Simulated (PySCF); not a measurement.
# Solver options tried on HgH

Do solver options change the result for HgH, or only the number of cycles?

The runs use PySCF 2.14.0; method and basis as typed in the scripts.

3 further runs of the same task are left out: 1 for a known fault of the program, 2 that didn't finish.

## (1) Where the work starts

HgH: 2 atoms, charge 0, spin multiplicity 2.

Bond lengths: Hg1–H2 1.695 Å.

## (2) The run that the others are compared with

Input file input.py:

```python
from pyscf import gto, scf, mp

mol = gto.M(
    atom='Hg 0 0 0; H 0 0 1.695',
    basis='jorge-dzp-dkh',
    charge=0,
    spin=1,
    verbose=4,
)
mf = scf.UHF(mol)
mf = mf.sfx2c1e()
mf.kernel()
mp.MP2(mf, frozen=23).kernel()
mf.dip_moment()
print('orbital energies (hartree):', [e[max(0, n-3):n+3].round(4) for e, n in zip(mf.mo_energy, mol.nelec)])
```

Launch:

```console
$ OMP_NUM_THREADS=1 python input.py
```

Its log is not repeated here.

In short: E(SCF) = -19592.719372 Eh, 11 cycles, E(MP2) − E(SCF) = -0.43597 Eh, ⟨S²⟩ = 0.765, μ = 1.18 D (of the SCF density).

The bond length is a typed value, not an optimised one.

## (3) DIIS space off

Edit 1 changes DIIS space: default → off.

Edit input.py of step 2 so:

```diff
@@ -11,2 +11,3 @@
 mf = mf.sfx2c1e()
+mf.diis = False
 mf.kernel()
```

Launch:

```console
$ OMP_NUM_THREADS=1 python input.py
```

Log:

```text
PySCF version 2.14.0

[INPUT] verbose = 4
[INPUT] num. atoms = 2
[INPUT] num. electrons = 81
[INPUT] charge = 0
[INPUT] spin (= nelec alpha-beta = 2S) = 1
[INPUT] symmetry False subgroup None
[INPUT] Mole.unit = angstrom
[INPUT] Symbol           X                Y                Z      unit          X                Y                Z       unit  Magmom
[INPUT]  1 Hg     0.000000000000   0.000000000000   0.000000000000 AA    0.000000000000   0.000000000000   0.000000000000 Bohr   0.0
[INPUT]  2 H      0.000000000000   0.000000000000   1.695000000000 AA    0.000000000000   0.000000000000   3.203085781138 Bohr   0.0

nuclear repulsion = 24.975915559646
number of shells = 23
number of NR pGTOs = 152
number of NR cGTOs = 65
basis = jorge-dzp-dkh
ecp = {}

******** <class 'pyscf.x2c.sfx2c1e.sfX2C1eUHF'> ********
method = sfX2C1eUHF
initial guess = minao
damping factor = 0
level_shift factor = 0
DIIS disabled
SCF conv_tol = 1e-09
SCF conv_tol_grad = None
SCF max_cycles = 50
direct_scf = True
direct_scf_tol = 1e-13
number electrons alpha = 41  beta = 40

******** <class 'pyscf.x2c.sfx2c1e.SpinFreeX2CHelper'> ********
approx = 1e
xuncontract = 1
Set gradient conv threshold to 3.16228e-05
init E= -19583.2911653288
[... the frontier-level lines of each cycle are left out ...]

cycle= 1 E= -19592.6989535397  delta_E= -9.41  |g|= 0.381  |ddm|=  1.2
cycle= 2 E= -19592.7145981403  delta_E= -0.0156  |g|= 0.149  |ddm|= 0.343
cycle= 3 E= -19592.7181081278  delta_E= -0.00351  |g|= 0.0759  |ddm|= 0.188
cycle= 4 E= -19592.7190151071  delta_E= -0.000907  |g|= 0.0399  |ddm|= 0.0901
cycle= 5 E= -19592.719265502  delta_E= -0.00025  |g|= 0.0209  |ddm|= 0.0515
cycle= 6 E= -19592.7193377984  delta_E= -7.23e-05  |g|= 0.011  |ddm|= 0.025
cycle= 7 E= -19592.719359923  delta_E= -2.21e-05  |g|= 0.0059  |ddm|= 0.0152
cycle= 8 E= -19592.7193671867  delta_E= -7.26e-06  |g|= 0.00308  |ddm|= 0.00723
cycle= 9 E= -19592.7193697839  delta_E= -2.6e-06  |g|= 0.00173  |ddm|= 0.005
cycle= 10 E= -19592.719370799  delta_E= -1.02e-06  |g|= 0.000899  |ddm|= 0.00238
cycle= 11 E= -19592.7193712291  delta_E= -4.3e-07  |g|= 0.000547  |ddm|= 0.00187
cycle= 12 E= -19592.7193714232  delta_E= -1.94e-07  |g|= 0.000289  |ddm|= 0.000969
cycle= 13 E= -19592.7193715146  delta_E= -9.15e-08  |g|= 0.000195  |ddm|= 0.000793
cycle= 14 E= -19592.719371559  delta_E= -4.44e-08  |g|= 0.000109  |ddm|= 0.000458
cycle= 15 E= -19592.7193715809  delta_E= -2.19e-08  |g|= 8.02e-05  |ddm|= 0.000365
cycle= 16 E= -19592.7193715918  delta_E= -1.09e-08  |g|= 4.86e-05  |ddm|= 0.000229
cycle= 17 E= -19592.7193715973  delta_E= -5.46e-09  |g|= 3.66e-05  |ddm|= 0.000176
cycle= 18 E= -19592.7193716  delta_E= -2.74e-09  |g|= 2.37e-05  |ddm|= 0.000116
cycle= 19 E= -19592.7193716015  delta_E= -1.41e-09  |g|= 1.77e-05  |ddm|= 8.67e-05
cycle= 20 E= -19592.7193716022  delta_E= -7.06e-10  |g|= 1.19e-05  |ddm|= 5.9e-05
Extra cycle  E= -19592.7193716025  delta_E= -3.46e-10  |g|= 8.77e-06  |ddm|= 4.32e-05
converged SCF energy = -19592.7193716025  <S^2> = 0.76514801  2S+1 = 2.0150911

******** <class 'pyscf.mp.ump2.UMP2'> ********
nocc = (np.int64(18), np.int64(17)), nmo = (42, 42)
frozen orbitals 23
E(UMP2) = -19593.1553407436  E_corr = -0.435969141081577
E(SCS-UMP2) = -19593.1063986369  E_corr = -0.387027034414487
E_corr(same-spin) = -0.157079924865468
E_corr(oppo-spin) = -0.278889216216109
Dipole moment(X, Y, Z, Debye):  0.00000, -0.00000, -1.17978
orbital energies (hartree): [array([-0.5824, -0.4626, -0.2667,  0.0418,  0.0418,  0.1108]), array([-0.5806, -0.5806, -0.3925,  0.0194,  0.0502,  0.0502])]
```

Run time: 2.1 s. Hardware: 1 thread of Arm Neoverse V2, shared host.

This run: E(SCF) = -19592.719372 Eh (no change), 20 cycles, E(MP2) − E(SCF) = -0.43597 Eh, ⟨S²⟩ = 0.765, μ = 1.18 D (of the SCF density).

## (4) Point-group symmetry on

Edit 2 changes point-group symmetry: off → on.

Edit input.py of step 2 so:

```diff
@@ -7,2 +7,3 @@
     spin=1,
+    symmetry=True,
     verbose=4,
```

Launch:

```console
$ OMP_NUM_THREADS=1 python input.py
```

Log:

```text
[lines on the frontier levels of each cycle are left out]
PySCF version 2.14.0

[INPUT] verbose = 4
[INPUT] num. atoms = 2
[INPUT] num. electrons = 81
[INPUT] charge = 0
[INPUT] spin (= nelec alpha-beta = 2S) = 1
[INPUT] symmetry True subgroup None
[INPUT] Mole.unit = angstrom
[INPUT] Symbol           X                Y                Z      unit          X                Y                Z       unit  Magmom
[INPUT]  1 Hg     0.000000000000   0.000000000000   0.000000000000 AA    0.000000000000   0.000000000000   0.000000000000 Bohr   0.0
[INPUT]  2 H      0.000000000000   0.000000000000   1.695000000000 AA    0.000000000000   0.000000000000   3.203085781138 Bohr   0.0

nuclear repulsion = 24.975915559646
point group symmetry = Coov
symmetry origin: [0.         0.         0.03954427]
symmetry axis x: [1. 0. 0.]
symmetry axis y: [0. 1. 0.]
symmetry axis z: [0. 0. 1.]
num. orbitals of irrep A1 = 23
num. orbitals of irrep E1x = 13
num. orbitals of irrep E1y = 13
num. orbitals of irrep E2x = 6
num. orbitals of irrep E2y = 6
num. orbitals of irrep E3x = 2
num. orbitals of irrep E3y = 2
number of shells = 23
number of NR pGTOs = 152
number of NR cGTOs = 65
basis = jorge-dzp-dkh
ecp = {}

******** <class 'pyscf.x2c.sfx2c1e.sfX2C1eSymAdaptedUHF'> ********
method = sfX2C1eSymAdaptedUHF
initial guess = minao
damping factor = 0
level_shift factor = 0
DIIS = <class 'pyscf.scf.diis.CDIIS'>
diis_start_cycle = 1
diis_space = 8
diis_damp = 0
SCF conv_tol = 1e-09
SCF conv_tol_grad = None
SCF max_cycles = 50
direct_scf = True
direct_scf_tol = 1e-13
number electrons alpha = 41  beta = 40

******** <class 'pyscf.x2c.sfx2c1e.SpinFreeX2CHelper'> ********
approx = 1e
xuncontract = 1
Freeze 0 electrons in irreps []
    81 free electrons in irreps A1 E1x E1y E2x E2y E3x E3y
Set gradient conv threshold to 3.16228e-05
init E= -19583.2911653288

cycle= 1 E= -19592.6989535397  delta_E= -9.41  |g|= 0.381  |ddm|=  1.2
cycle= 2 E= -19592.7145981403  delta_E= -0.0156  |g|= 0.149  |ddm|= 0.343
cycle= 3 E= -19592.7189998477  delta_E= -0.0044  |g|= 0.0232  |ddm|= 0.14
cycle= 4 E= -19592.719285538  delta_E= -0.000286  |g|= 0.00622  |ddm|= 0.0351
cycle= 5 E= -19592.7193557178  delta_E= -7.02e-05  |g|= 0.00232  |ddm|= 0.029
cycle= 6 E= -19592.7193638618  delta_E= -8.14e-06  |g|= 0.00122  |ddm|= 0.00681
cycle= 7 E= -19592.7193706146  delta_E= -6.75e-06  |g|= 0.000472  |ddm|= 0.0109
cycle= 8 E= -19592.7193715619  delta_E= -9.47e-07  |g|= 0.000128  |ddm|= 0.00477
cycle= 9 E= -19592.7193716  delta_E= -3.81e-08  |g|= 3.38e-05  |ddm|= 0.000918
cycle= 10 E= -19592.7193716027  delta_E= -2.7e-09  |g|= 8.71e-06  |ddm|= 0.000195
cycle= 11 E= -19592.7193716029  delta_E= -1.71e-10  |g|= 1.75e-06  |ddm|= 5.37e-05
Extra cycle  E= -19592.7193716029  delta_E= -3.27e-11  |g|= 8.81e-07  |ddm|= 1.21e-05
converged SCF energy = -19592.7193716029  <S^2> = 0.76515118  2S+1 = 2.0150942

******** <class 'pyscf.mp.ump2.UMP2'> ********
nocc = (np.int64(18), np.int64(17)), nmo = (42, 42)
frozen orbitals 23
E(UMP2) = -19593.1553411177  E_corr = -0.435969514806703
E(SCS-UMP2) = -19593.1063987604  E_corr = -0.387027157471784
E_corr(same-spin) = -0.157080300341838
E_corr(oppo-spin) = -0.278889214464865
Dipole moment(X, Y, Z, Debye):  0.00000, -0.00000, -1.17959
orbital energies (hartree): [array([-0.5824, -0.4626, -0.2667,  0.0418,  0.0418,  0.1108]), array([-0.5806, -0.5806, -0.3925,  0.0194,  0.0502,  0.0502])]
```

Wall time 1.9 s (1 thread of Arm Neoverse V2, shared host).

This run: E(SCF) = -19592.719372 Eh (no change), 11 cycles, E(MP2) − E(SCF) = -0.43597 Eh, ⟨S²⟩ = 0.765, μ = 1.18 D (of the SCF density).

## (5) Damping 0.5

Edit 3 changes damping: none → 0.5.

Edit input.py of step 2 so:

```diff
@@ -11,2 +11,4 @@
 mf = mf.sfx2c1e()
+mf.damp = 0.5
+mf.diis_start_cycle = 8
 mf.kernel()
```

Launch:

```console
$ OMP_NUM_THREADS=1 python input.py
```

Log:

```text
PySCF version 2.14.0

[INPUT] verbose = 4
[INPUT] num. atoms = 2
[INPUT] num. electrons = 81
[INPUT] charge = 0
[INPUT] spin (= nelec alpha-beta = 2S) = 1
[INPUT] symmetry False subgroup None
[INPUT] Mole.unit = angstrom
[INPUT] Symbol           X                Y                Z      unit          X                Y                Z       unit  Magmom
[INPUT]  1 Hg     0.000000000000   0.000000000000   0.000000000000 AA    0.000000000000   0.000000000000   0.000000000000 Bohr   0.0
[INPUT]  2 H      0.000000000000   0.000000000000   1.695000000000 AA    0.000000000000   0.000000000000   3.203085781138 Bohr   0.0

nuclear repulsion = 24.975915559646
number of shells = 23
number of NR pGTOs = 152
number of NR cGTOs = 65
basis = jorge-dzp-dkh
ecp = {}

******** <class 'pyscf.x2c.sfx2c1e.sfX2C1eUHF'> ********
method = sfX2C1eUHF
initial guess = minao
damping factor = 0.5
level_shift factor = 0
DIIS = <class 'pyscf.scf.diis.CDIIS'>
diis_start_cycle = 8
diis_space = 8
diis_damp = 0
SCF conv_tol = 1e-09
SCF conv_tol_grad = None
SCF max_cycles = 50
direct_scf = True
direct_scf_tol = 1e-13
number electrons alpha = 41  beta = 40

******** <class 'pyscf.x2c.sfx2c1e.SpinFreeX2CHelper'> ********
approx = 1e
xuncontract = 1
Set gradient conv threshold to 3.16228e-05
init E= -19583.2911653288
[... the frontier-level lines of each cycle are left out ...]

cycle= 1 E= -19592.6989535397  delta_E= -9.41  |g|= 0.381  |ddm|=  1.2
cycle= 2 E= -19592.7158061723  delta_E= -0.0169  |g|= 0.145  |ddm|= 0.168
cycle= 3 E= -19592.7180458249  delta_E= -0.00224  |g|= 0.0676  |ddm|= 0.0598
cycle= 4 E= -19592.7187364476  delta_E= -0.000691  |g|= 0.0357  |ddm|= 0.0348
cycle= 5 E= -19592.7190433197  delta_E= -0.000307  |g|= 0.0205  |ddm|= 0.0244
cycle= 6 E= -19592.7191933218  delta_E= -0.00015  |g|= 0.0126  |ddm|= 0.0177
cycle= 7 E= -19592.7192702124  delta_E= -7.69e-05  |g|= 0.00827  |ddm|= 0.0131
cycle= 8 E= -19592.719340069  delta_E= -6.99e-05  |g|= 0.0035  |ddm|= 0.0196
cycle= 9 E= -19592.7193589338  delta_E= -1.89e-05  |g|= 0.00191  |ddm|= 0.0107
cycle= 10 E= -19592.7193696156  delta_E= -1.07e-05  |g|= 0.000616  |ddm|= 0.0127
cycle= 11 E= -19592.7193714995  delta_E= -1.88e-06  |g|= 0.000184  |ddm|= 0.00649
cycle= 12 E= -19592.7193715876  delta_E= -8.81e-08  |g|= 7.47e-05  |ddm|= 0.00117
cycle= 13 E= -19592.7193716021  delta_E= -1.45e-08  |g|= 1.9e-05  |ddm|= 0.00062
cycle= 14 E= -19592.7193716028  delta_E= -7.42e-10  |g|= 4.79e-06  |ddm|= 0.000112
Extra cycle  E= -19592.7193716028  delta_E= -2.91e-11  |g|= 2.62e-06  |ddm|= 1.54e-05
converged SCF energy = -19592.7193716028  <S^2> = 0.76515098  2S+1 = 2.015094

******** <class 'pyscf.mp.ump2.UMP2'> ********
nocc = (np.int64(18), np.int64(17)), nmo = (42, 42)
frozen orbitals 23
E(UMP2) = -19593.155341177  E_corr = -0.435969574180802
E(SCS-UMP2) = -19593.1063988155  E_corr = -0.387027212666337
E_corr(same-spin) = -0.157080318866106
E_corr(oppo-spin) = -0.278889255314696
Dipole moment(X, Y, Z, Debye):  0.00000, -0.00000, -1.17957
orbital energies (hartree): [array([-0.5824, -0.4626, -0.2667,  0.0418,  0.0418,  0.1108]), array([-0.5806, -0.5806, -0.3925,  0.0194,  0.0502,  0.0502])]
```

It took 2 s on 1 thread of Arm Neoverse V2, shared host.

Result: E(SCF) = -19592.719372 Eh (no change), 14 cycles, E(MP2) − E(SCF) = -0.43597 Eh, ⟨S²⟩ = 0.765, μ = 1.18 D (of the SCF density).

The script also starts DIIS later, which adds to the count of cycles.

## (6) DIIS space 4

Edit 4 changes DIIS space: default → 4.

Edit input.py of step 2 so:

```diff
@@ -11,2 +11,3 @@
 mf = mf.sfx2c1e()
+mf.diis_space = 4
 mf.kernel()
```

Launch:

```console
$ OMP_NUM_THREADS=1 python input.py
```

Log:

```text
PySCF version 2.14.0

[INPUT] verbose = 4
[INPUT] num. atoms = 2
[INPUT] num. electrons = 81
[INPUT] charge = 0
[INPUT] spin (= nelec alpha-beta = 2S) = 1
[INPUT] symmetry False subgroup None
[INPUT] Mole.unit = angstrom
[INPUT] Symbol           X                Y                Z      unit          X                Y                Z       unit  Magmom
[INPUT]  1 Hg     0.000000000000   0.000000000000   0.000000000000 AA    0.000000000000   0.000000000000   0.000000000000 Bohr   0.0
[INPUT]  2 H      0.000000000000   0.000000000000   1.695000000000 AA    0.000000000000   0.000000000000   3.203085781138 Bohr   0.0

nuclear repulsion = 24.975915559646
number of shells = 23
number of NR pGTOs = 152
number of NR cGTOs = 65
basis = jorge-dzp-dkh
ecp = {}

******** <class 'pyscf.x2c.sfx2c1e.sfX2C1eUHF'> ********
method = sfX2C1eUHF
initial guess = minao
damping factor = 0
level_shift factor = 0
DIIS = <class 'pyscf.scf.diis.CDIIS'>
diis_start_cycle = 1
diis_space = 4
diis_damp = 0
SCF conv_tol = 1e-09
SCF conv_tol_grad = None
SCF max_cycles = 50
direct_scf = True
direct_scf_tol = 1e-13
number electrons alpha = 41  beta = 40

******** <class 'pyscf.x2c.sfx2c1e.SpinFreeX2CHelper'> ********
approx = 1e
xuncontract = 1
Set gradient conv threshold to 3.16228e-05
init E= -19583.2911653288
[... the frontier-level lines of each cycle are left out ...]

cycle= 1 E= -19592.6989535397  delta_E= -9.41  |g|= 0.381  |ddm|=  1.2
cycle= 2 E= -19592.7145981403  delta_E= -0.0156  |g|= 0.149  |ddm|= 0.343
cycle= 3 E= -19592.7189998477  delta_E= -0.0044  |g|= 0.0232  |ddm|= 0.14
cycle= 4 E= -19592.719285538  delta_E= -0.000286  |g|= 0.00622  |ddm|= 0.0351
cycle= 5 E= -19592.7193557178  delta_E= -7.02e-05  |g|= 0.00232  |ddm|= 0.029
cycle= 6 E= -19592.7193637448  delta_E= -8.03e-06  |g|= 0.00122  |ddm|= 0.00668
cycle= 7 E= -19592.719368935  delta_E= -5.19e-06  |g|= 0.000791  |ddm|= 0.00709
cycle= 8 E= -19592.7193714522  delta_E= -2.52e-06  |g|= 0.000234  |ddm|= 0.00748
cycle= 9 E= -19592.7193715822  delta_E= -1.3e-07  |g|= 9.92e-05  |ddm|= 0.00144
cycle= 10 E= -19592.7193715971  delta_E= -1.49e-08  |g|= 5.64e-05  |ddm|= 0.000387
cycle= 11 E= -19592.7193716021  delta_E= -5.01e-09  |g|= 1.84e-05  |ddm|= 0.000364
cycle= 12 E= -19592.7193716026  delta_E= -4.15e-10  |g|= 9.49e-06  |ddm|= 5.2e-05
Extra cycle  E= -19592.7193716028  delta_E= -2e-10  |g|= 6.17e-06  |ddm|= 3.69e-05
converged SCF energy = -19592.7193716028  <S^2> = 0.76515203  2S+1 = 2.0150951

******** <class 'pyscf.mp.ump2.UMP2'> ********
nocc = (np.int64(18), np.int64(17)), nmo = (42, 42)
frozen orbitals 23
E(UMP2) = -19593.1553413151  E_corr = -0.435969712332105
E(SCS-UMP2) = -19593.1063988746  E_corr = -0.387027271833818
E_corr(same-spin) = -0.157080441882357
E_corr(oppo-spin) = -0.278889270449749
Dipole moment(X, Y, Z, Debye):  0.00000, -0.00000, -1.17949
orbital energies (hartree): [array([-0.5824, -0.4626, -0.2667,  0.0418,  0.0418,  0.1108]), array([-0.5806, -0.5806, -0.3925,  0.0194,  0.0502,  0.0502])]
```

Run time: 2 s. Hardware: 1 thread of Arm Neoverse V2, shared host.

This run: E(SCF) = -19592.719372 Eh (no change), 12 cycles, E(MP2) − E(SCF) = -0.43597 Eh, ⟨S²⟩ = 0.765, μ = 1.18 D (of the SCF density).

## (7) Side by side

```
                    run  E(SCF) (hartree)  from base (eV)  cycles  gap, α spin (eV)  SCF dipole (D)                            after the SCF
                   base     -19592.719372               0      11              8.39            1.18  MP2 correlation -11.863 eV, core frozen
         DIIS space off     -19592.719372          0.0000      20              8.39            1.18  MP2 correlation -11.863 eV, core frozen
point-group symmetry on     -19592.719372          0.0000      11              8.39            1.18  MP2 correlation -11.863 eV, core frozen
            damping 0.5     -19592.719372          0.0000      14              8.39            1.18  MP2 correlation -11.863 eV, core frozen
           DIIS space 4     -19592.719372          0.0000      12              8.39            1.18  MP2 correlation -11.863 eV, core frozen
```

Wall time on 1 thread of Arm Neoverse V2, shared host, start-up included: base 1.9 s; DIIS space off 2.1 s; point-group symmetry on 1.9 s; damping 0.5 2 s; DIIS space 4 2 s.

Distance from each run's final energy (log10 hartree) by cycle:

| run | cycle 1 | cycle 2 | cycle 3 | cycle 5 | cycle 8 | cycle 12 |
| --- | --- | --- | --- | --- | --- | --- |
| base | -1.7 | -2.3 | -3.4 | -4.8 | -7.4 | done |
| DIIS space off | -1.7 | -2.3 | -2.9 | -4.0 | -5.4 | -6.7 |
| point-group symmetry on | -1.7 | -2.3 | -3.4 | -4.8 | -7.4 | done |
| damping 0.5 | -1.7 | -2.4 | -2.9 | -3.5 | -4.5 | -7.8 |
| DIIS space 4 | -1.7 | -2.3 | -3.4 | -4.8 | -6.8 | -9.7 |

No change of the SCF energy comes from DIIS space off or point-group symmetry on or damping 0.5 or DIIS space 4. The base needs 11 cycles and the run with DIIS space off needs 20.
